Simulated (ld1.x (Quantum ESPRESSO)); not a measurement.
# An ultrasoft potential for iron, from input to tests

Task: generate the file, and judge it by its errors in other configurations, its logarithmic derivatives, its ghosts and its cutoff.

Program: ld1.x (Quantum ESPRESSO) 7.5. Reference atom: PBEsol, scalar-relativistic, spherical and spin-unpolarised. All values are calculated.

## 1. Starting point

The settings as typed:

```json
{
  "element": "iron (Fe, Z = 26)",
  "type": "ultrasoft",
  "frozen core": "[Ne]",
  "valence charge": "16",
  "reference configuration": "3s2 3p6 3d6 4s2 4p0",
  "partial waves": "3s (bound): rcut 1.10, rcutus 1.25 bohr; 4s (bound): rcut 1.10, rcutus 1.25 bohr; 3p (bound): rcut 1.45, rcutus 1.50 bohr; 4p (bound, empty): rcut 1.45, rcutus 1.50 bohr; 3d (bound): rcut 1.15, rcutus 1.40 bohr; 3d channel at 0.8 Ry: rcut 1.15, rcutus 1.40 bohr",
  "local potential": "all-electron potential smoothed inside 1.10 bohr (lloc = -2)",
  "core correction": "a·sin(br)/r model core inside 0.70 bohr",
  "augmentation charge": "PSQ, inside the norm-conserving radii"
}
```

The outer shells as boxes (Hund's rule for the drawing; the calculation is spin-unpolarised):

```
[Ne] core
3s [↑↓]
3p [↑↓][↑↓][↑↓]
3d [↑↓][↑ ][↑ ][↑ ][↑ ]
4s [↑↓]
4p [  ][  ][  ]
```

## 2. Generation

Fe.in reads:

```
 &input
   title='Fe', zed=26., rel=1, dft='PBESOL', iswitch=3,
   config='[Ar] 3d6 4s2 4p0',
   nld=3, rlderiv=1.65, eminld=-9.0, emaxld=5.0, deld=0.04
 /
 &inputp
   pseudotype=3, tm=.true., lloc=-2, rcloc=1.10,
   nlcc=.true., rcore=0.70,
   which_augfun='PSQ', rmatch_augfun_nc=.true.,
   file_pseudopw='Fe.UPF', file_wfcaegen='ae.wfc', file_wfcncgen='nc.wfc', file_beta='beta', file_chi='chi', file_wfcusgen='us.wfc'
 /
6
3S  1  0   2.00   0.00  1.10  1.25  0.0
4S  2  0   2.00   0.00  1.10  1.25  0.0
3P  2  1   6.00   0.00  1.45  1.50  0.0
4P  3  1   0.00   0.00  1.45  1.50  0.0
3D  3  2   6.00   0.00  1.15  1.40  0.0
3D  3  2   0.00   0.80  1.15  1.40  0.0
 &test
   configts(1)='3s2 3p6 3d6 4s2 4p0'
 /
```

Command:

```
$ ld1.x < Fe.in > Fe.out
```

The output, Fe.out (without the banner and most projector matrices):

```text
     Program LD1 v.7.5
     --------------------------- All-electron run ----------------------------

     Fe
     scalar relativistic calculation

     atomic number is 26.00
     dft =PBESOL   lsd =0 sic =0 latt =0  beta=0.20 tr2=1.0E-14
     Exchange-correlation= PBESOL
                           (   1   4  10   8   0   0   0)
     mesh =1191 r(mesh) = 101.18024 a.u. xmin = -7.00 dx = 0.01250
     1 Ry =  13.60569312 eV, c = 137.03599908

     n l     nl                  e(Ry)          e(Ha)          e(eV)
     1 0     1S 1( 2.00)      -513.8799      -256.9400     -6991.6928
     2 0     2S 1( 2.00)       -60.1837       -30.0918      -818.8409
     2 1     2P 1( 6.00)       -51.3016       -25.6508      -697.9943
     3 0     3S 1( 2.00)        -6.8917        -3.4458       -93.7661
     3 1     3P 1( 6.00)        -4.4043        -2.2022       -59.9241
     3 2     3D 1( 6.00)        -0.5534        -0.2767        -7.5291
     4 0     4S 1( 2.00)        -0.3903        -0.1952        -5.3104
     4 1     4P 1( 0.00)        -0.0955        -0.0477        -1.2992

     final scf error:  3.2E-15 reached in  33 iterations

     Etot =   -2542.526533 Ry,   -1271.263267 Ha,  -34592.835771 eV

     Ekin =    2572.635545 Ry,    1286.317773 Ha,   35002.489744 eV
     Encl =   -6082.404145 Ry,   -3041.202072 Ha,  -82755.324243 eV
     Eh   =    1075.906622 Ry,     537.953311 Ha,   14638.455326 eV
     Exc  =    -108.664556 Ry,     -54.332278 Ha,   -1478.456598 eV

     normalization and overlap integrals

     s(1S/1S) =  1.000000  <r> =   0.0585  <r2> =    0.0046  r(max) =   0.0385
     s(2S/2S) =  1.000000  <r> =   0.2672  <r2> =    0.0843  r(max) =   0.2213
     s(2P/2P) =  1.000000  <r> =   0.2357  <r2> =    0.0683  r(max) =   0.1790
     s(3S/3S) =  1.000000  <r> =   0.8113  <r2> =    0.7603  r(max) =   0.6990
     s(3P/3P) =  1.000000  <r> =   0.8582  <r2> =    0.8698  r(max) =   0.7167
     s(3D/3D) =  1.000000  <r> =   1.1413  <r2> =    1.7660  r(max) =   0.7078
     s(4S/4S) =  1.000000  <r> =   2.9755  <r2> =   10.3099  r(max) =   2.4095
     s(4P/4P) =  1.000000  <r> =   4.4149  <r2> =   23.5862  r(max) =   3.2933

     ------------------------ End of All-electron run ------------------------

     --------------------- Generating US pseudopotential ---------------------

      Generating local potential from pseudized AE potential:
      Matching radius rcloc =   1.1000
      Enforcing V''(0)=0 (lloc=-2)

      Local pseudo, rcloc= 1.096 Estimated cut-off energy=    26.21 Ry

      Computing core charge for nlcc:

       r > 0.71 : true rho core
       r < 0.71 : rho core = a sin(br)/r    a=   1.05  b=   4.03

      Integrated core pseudo-charge :   0.21
      Wfc-us  3S rcutus= 1.242  Estimated cut-off energy=    34.40 Ry
      Wfc-us  4S rcutus= 1.242  Estimated cut-off energy=    68.57 Ry
      Wfc-us  3P rcutus= 1.517  Estimated cut-off energy=    36.99 Ry
      Wfc-us  4P rcutus= 1.517  Estimated cut-off energy=    69.85 Ry
      Wfc-us  3D rcutus= 1.408  Estimated cut-off energy=    58.27 Ry
      Wfc-us  3D rcutus= 1.408  Estimated cut-off energy=    75.57 Ry

     Q pseudized with Bessel functions
     Expected ecutrho=     317.1810 due to l1=  2   l2=  2

     ------------------- End of pseudopotential generation -------------------

     [... the all-electron block is printed once more ...]


     Computing logarithmic derivative in   1.64571
     Computing logarithmic derivative in   1.64571
     Computing the partial wave expansion
     R is outside the sphere for l=    0 j= 0.00
     R is outside the sphere for l=    0 j= 0.00
     R is outside the sphere for l=    1 j= 0.00
     R is outside the sphere for l=    1 j= 0.00
     R is outside the sphere for l=    2 j= 0.00
     R is outside the sphere for l=    2 j= 0.00

     ---------------------- Testing the pseudopotential ----------------------

     Fe
     scalar relativistic calculation

     atomic number is 26.00   valence charge is 16.00
     dft =PBESOL   lsd =0 sic =0 latt =0  beta=0.20 tr2=1.0E-14
     mesh =1191 r(mesh) = 101.18024 xmin = -7.00 dx = 0.01250

     n l     nl             e AE (Ry)        e PS (Ry)    De AE-PS (Ry)
     1 0     3S   1( 2.00)       -6.89168       -6.89170        0.00001
     2 1     3P   1( 6.00)       -4.40434       -4.40437        0.00003
     3 2     3D   1( 6.00)       -0.55338       -0.55339        0.00001
     2 0     4S   1( 2.00)       -0.39031       -0.39030       -0.00001
     3 1     4P   1( 0.00)       -0.09549       -0.09548       -0.00001

     eps = 6.1E-15  iter = 11

     Etot =   -2542.526533 Ry,   -1271.263267 Ha,  -34592.835771 eV
     Etotps =  -249.833183 Ry,    -124.916592 Ha,   -3399.153623 eV

     Ekin =      64.231834 Ry,      32.115917 Ha,     873.918616 eV
     Encl =    -520.120785 Ry,    -260.060393 Ha,   -7076.603792 eV
     Ehrt =     212.954362 Ry,     106.477181 Ha,    2897.391700 eV
     Ecxc =     -26.094935 Ry,     -13.047468 Ha,    -355.039684 eV
     (Ecc =      -0.199459 Ry,      -0.099729 Ha,      -2.713777 eV)
     Epseu=      19.196342 Ry,       9.598171 Ha,     261.179538 eV

     ---------------------- End of pseudopotential test ----------------------
```

Wall time 1.5 s (1 thread of Neoverse-V1, shared host). This counts the later configuration tests of the new file too.

All-electron and pseudo partial waves u(r) = r·R(r), from the program's wave files:

```
r (bohr)    4s AE    4s PS
   0.075  -0.0027  -0.1220
   0.150   0.1521  -0.2343
   0.225   0.1406  -0.3281
   0.300   0.0324  -0.3968
   0.375  -0.0931  -0.4369
   0.450  -0.1934  -0.4474
   0.525  -0.2535  -0.4305
   0.600  -0.2734  -0.3903
   0.675  -0.2598  -0.3323
   0.750  -0.2211  -0.2625
   0.825  -0.1654  -0.1863
   0.900  -0.0994  -0.1081
   0.975  -0.0284  -0.0309
   1.050   0.0439   0.0437
   1.125   0.1147   0.1149
   1.200   0.1823   0.1823
   1.275   0.2455   0.2455
   1.350   0.3037   0.3037
   1.425   0.3564   0.3564
   1.500   0.4037   0.4037
   1.575   0.4456   0.4456
   1.650   0.4823   0.4823
   1.725   0.5141   0.5141
   1.800   0.5413   0.5413
   1.875   0.5642   0.5642
   1.950   0.5831   0.5831
```

## 3. Transferability test

Fe.test.in reads:

```
 &input
   title='Fe', zed=26., rel=1, dft='PBESOL', iswitch=2,
   config='[Ar] 3d6 4s2 4p0'
 /
 &test
   file_pseudo='Fe.UPF', nconf=8,
   configts(1)='3s2 3p6 3d6 4s2 4p0',
   configts(2)='3s2 3p6 3d6 4s1 4p0',
   configts(3)='3s2 3p6 3d6 4s0 4p0',
   configts(4)='3s2 3p6 3d5 4s0 4p0',
   configts(5)='3s2 3p5 3d6 4s2 4p0',
   configts(6)='3s2 3p6 3d5 4s2 4p1',
   configts(7)='3s2 3p6 3d6 4s1 4p1',
   configts(8)='3s1 3p6 3d6 4s2 4p0'
 /
```

Command:

```
$ ld1.x < Fe.test.in > Fe.test.out
```

Fe.test.out, the pseudopotential blocks:

```text
     ---------------------- Testing the pseudopotential ----------------------

     Fe
     scalar relativistic calculation

     atomic number is 26.00   valence charge is 16.00
     dft =PBESOL   lsd =0 sic =0 latt =0  beta=0.20 tr2=1.0E-14
     mesh =1191 r(mesh) = 101.18024 xmin = -7.00 dx = 0.01250

     n l     nl             e AE (Ry)        e PS (Ry)    De AE-PS (Ry)
     1 0     3S   1( 2.00)       -6.89168       -6.89170        0.00001
     2 1     3P   1( 6.00)       -4.40434       -4.40437        0.00003
     3 2     3D   1( 6.00)       -0.55338       -0.55339        0.00001
     2 0     4S   1( 2.00)       -0.39031       -0.39030       -0.00001
     3 1     4P   1( 0.00)       -0.09549       -0.09548       -0.00001

     eps = 3.0E-15  iter = 14

     Etot =   -2542.526533 Ry,   -1271.263267 Ha,  -34592.835771 eV
     Etotps =  -249.833183 Ry,    -124.916591 Ha,   -3399.153615 eV

     Ekin =      64.231835 Ry,      32.115917 Ha,     873.918634 eV
     Encl =    -520.120786 Ry,    -260.060393 Ha,   -7076.603795 eV
     Ehrt =     212.954362 Ry,     106.477181 Ha,    2897.391700 eV
     Ecxc =     -26.094935 Ry,     -13.047468 Ha,    -355.039684 eV
     (Ecc =      -0.199459 Ry,      -0.099729 Ha,      -2.713777 eV)
     Epseu=      19.196341 Ry,       9.598171 Ha,     261.179529 eV

     ---------------------- End of pseudopotential test ----------------------

     ---------------------- Testing the pseudopotential ----------------------

     Fe
     [...]
     n l     nl             e AE (Ry)        e PS (Ry)    De AE-PS (Ry)
     1 0     3S   1( 2.00)       -7.51873       -7.51584       -0.00289
     2 1     3P   1( 6.00)       -5.03237       -5.02840       -0.00397
     3 2     3D   1( 6.00)       -1.17477       -1.17379       -0.00098
     2 0     4S   1( 1.00)       -0.90596       -0.90686        0.00090
     3 1     4P   1( 0.00)       -0.53612       -0.53776        0.00164

     eps = 2.2E-15  iter = 26

     Etot =   -2541.883795 Ry,   -1270.941898 Ha,  -34584.090870 eV
     Etotps =  -249.189800 Ry,    -124.594900 Ha,   -3390.399953 eV
     dEtot_ae =       0.642738 Ry
     dEtot_ps =       0.643382 Ry,   Delta E=      -0.000644 Ry

     [...]
     ---------------------- End of pseudopotential test ----------------------

     ---------------------- Testing the pseudopotential ----------------------

     Fe
     [...]
     n l     nl             e AE (Ry)        e PS (Ry)    De AE-PS (Ry)
     1 0     3S   1( 2.00)       -8.24446       -8.23854       -0.00592  !
     2 1     3P   1( 6.00)       -5.75858       -5.75062       -0.00796  !
     3 2     3D   1( 6.00)       -1.88776       -1.88623       -0.00153
     2 0     4S   1( 0.00)       -1.46946       -1.47252        0.00306
     3 1     4P   1( 0.00)       -1.03466       -1.04082        0.00616  !

     eps = 5.2E-15  iter = 19

     Etot =   -2540.699320 Ry,   -1270.349660 Ha,  -34567.975261 eV
     Etotps =  -248.003208 Ry,    -124.001604 Ha,   -3374.255542 eV
     dEtot_ae =       1.827214 Ry
     dEtot_ps =       1.829975 Ry,   Delta E=      -0.002761 Ry

     [...]
     ---------------------- End of pseudopotential test ----------------------

     ---------------------- Testing the pseudopotential ----------------------

     Fe
     [...]
     n l     nl             e AE (Ry)        e PS (Ry)    De AE-PS (Ry)
     1 0     3S   1( 2.00)       -9.61863       -9.62165        0.00302
     2 1     3P   1( 6.00)       -7.11442       -7.11829        0.00388
     3 2     3D   1( 5.00)       -3.17346       -3.17477        0.00131
     2 0     4S   1( 0.00)       -2.27969       -2.28762        0.00792  !
     3 1     4P   1( 0.00)       -1.75335       -1.75545        0.00210

     eps = 7.6E-15  iter = 38

     Etot =   -2538.186606 Ry,   -1269.093303 Ha,  -34533.788044 eV
     Etotps =  -245.491334 Ry,    -122.745667 Ha,   -3340.079753 eV
     dEtot_ae =       4.339928 Ry
     dEtot_ps =       4.341849 Ry,   Delta E=      -0.001921 Ry

     [...]
     ---------------------- End of pseudopotential test ----------------------
```

4 tests gave no usable energy difference (3s2 3p5 3d6 4s2 4p0; 3s2 3p6 3d5 4s2 4p1; 3s2 3p6 3d6 4s1 4p1; 3s1 3p6 3d6 4s2 4p0); the test run stopped with "negative rho".

Energies count from the reference configuration 3s2 3p6 3d6 4s2 4p0; the error is all-electron less pseudo.

```tsv
valence configuration	charge	ΔE all-electron (eV)	error AE − PS (meV)
3s2 3p6 3d6 4s1 4p0	+1	8.745	-8.8
3s2 3p6 3d6 4s0 4p0	+2	24.861	-38
3s2 3p6 3d5 4s0 4p0	+3	59.048	-26
```

## 4. Scattering by logarithmic derivatives

Taken from the files of the generation run. The phase is arctan(r·u′/u) with u = r·R, unwrapped, with energies in Ry. A pole is an energy at which the radial function vanishes at the test radius. The pseudo phase is shifted by a multiple of π to meet the all-electron one at the reference energy. Levels narrower than the energy grid can be missing from the poles. Left out: s, where the overlap operator is not positive , so their phases aren't trusted. The last column is the largest difference on the grid between −1 and +1 Ry.

```tsv
channel	radius (bohr)	reference (Ry)	poles AE	poles PS	window around the reference with phases within 0.05 rad (Ry)	largest difference near zero (rad)
p	1.65	-0.10	-3.90	-3.91	below 2.8	0.001
d	1.65	-0.55	0.37	0.37	the whole range	0.000
```

Phases (rad) along the scan:

```
E (Ry)    p AE    p PS    d AE    d PS
 -9.00   1.336   1.334   1.369   1.369
 -8.52   1.325   1.323   1.363   1.363
 -8.04   1.311   1.310   1.356   1.357
 -7.56   1.295   1.293   1.349   1.349
 -7.08   1.273   1.271   1.342   1.342
 -6.60   1.243   1.241   1.333   1.333
 -6.12   1.196   1.193   1.323   1.323
 -5.64   1.105   1.103   1.312   1.312
 -5.16   0.847   0.843   1.299   1.299
 -4.68  -0.547  -0.550   1.283   1.283
 -4.20  -1.439  -1.439   1.264   1.264
 -3.72  -1.620  -1.620   1.240   1.241
 -3.24  -1.698  -1.698   1.209   1.209
 -2.76  -1.747  -1.747   1.165   1.165
 -2.28  -1.784  -1.784   1.098   1.098
 -1.80  -1.817  -1.818   0.976   0.976
 -1.32  -1.850  -1.850   0.686   0.686
 -0.84  -1.885  -1.885  -0.225  -0.225
 -0.36  -1.923  -1.923  -1.179  -1.179
  0.12  -1.969  -1.969  -1.489  -1.489
  0.60  -2.026  -2.027  -1.625  -1.625
  1.08  -2.100  -2.101  -1.708  -1.708
  1.56  -2.200  -2.204  -1.771  -1.771
  2.04  -2.342  -2.354  -1.829  -1.829
  2.52  -2.553  -2.584  -1.888  -1.888
  3.00  -2.862  -2.929  -1.956  -1.956
  3.48  -3.260  -3.369  -2.041  -2.040
  3.96  -3.650  -3.772  -2.157  -2.155
  4.44  -3.944  -4.056  -2.327  -2.322
  4.92  -4.143  -4.240  -2.592  -2.581
```

## 5. Plane-wave convergence, by spherical Bessel functions

This step uses the generator's waves and projectors in a separate script. Basis: spherical Bessel functions vanishing at 20 bohr, q² up to the cutoff; potential fixed at the reference.

No cutoffs are read. The overlap operator is not positive in s (lowest eigenvalue -2.636), so the test is not defined there. The ghost test is not conclusive.

## 6. What came out

```
                                                quantity                                                value
                                                 cutoffs                                       not determined
                                            bound ghosts                                       not determined
                            largest test error (AE − PS)  -38 meV, for 3s2 3p6 3d6 4s0 4p0 (4 tests unsolved)
largest phase difference near zero energy, channels read                                            0.001 rad
         lowest eigenvalue of the overlap (Bessel basis)                                           -2.636 (s)
               density cutoff estimated by the generator                                               317 Ry
```

The overlap operator is not positive definite in s, so a plane-wave run would break down once the basis is large enough. By total energies transferability is fair where solved: the largest error is 38 meV on 24.9 eV, for 3s2 3p6 3d6 4s0 4p0. The test run broke off, so later configurations gave nothing; the verdict rests on few tests. No cutoffs are read. Ghosts could not be judged. Near zero energy the phases of the channels with partial waves that could be evaluated agree within 0.001 rad. All of this concerns the isolated atom, not yet a solid.
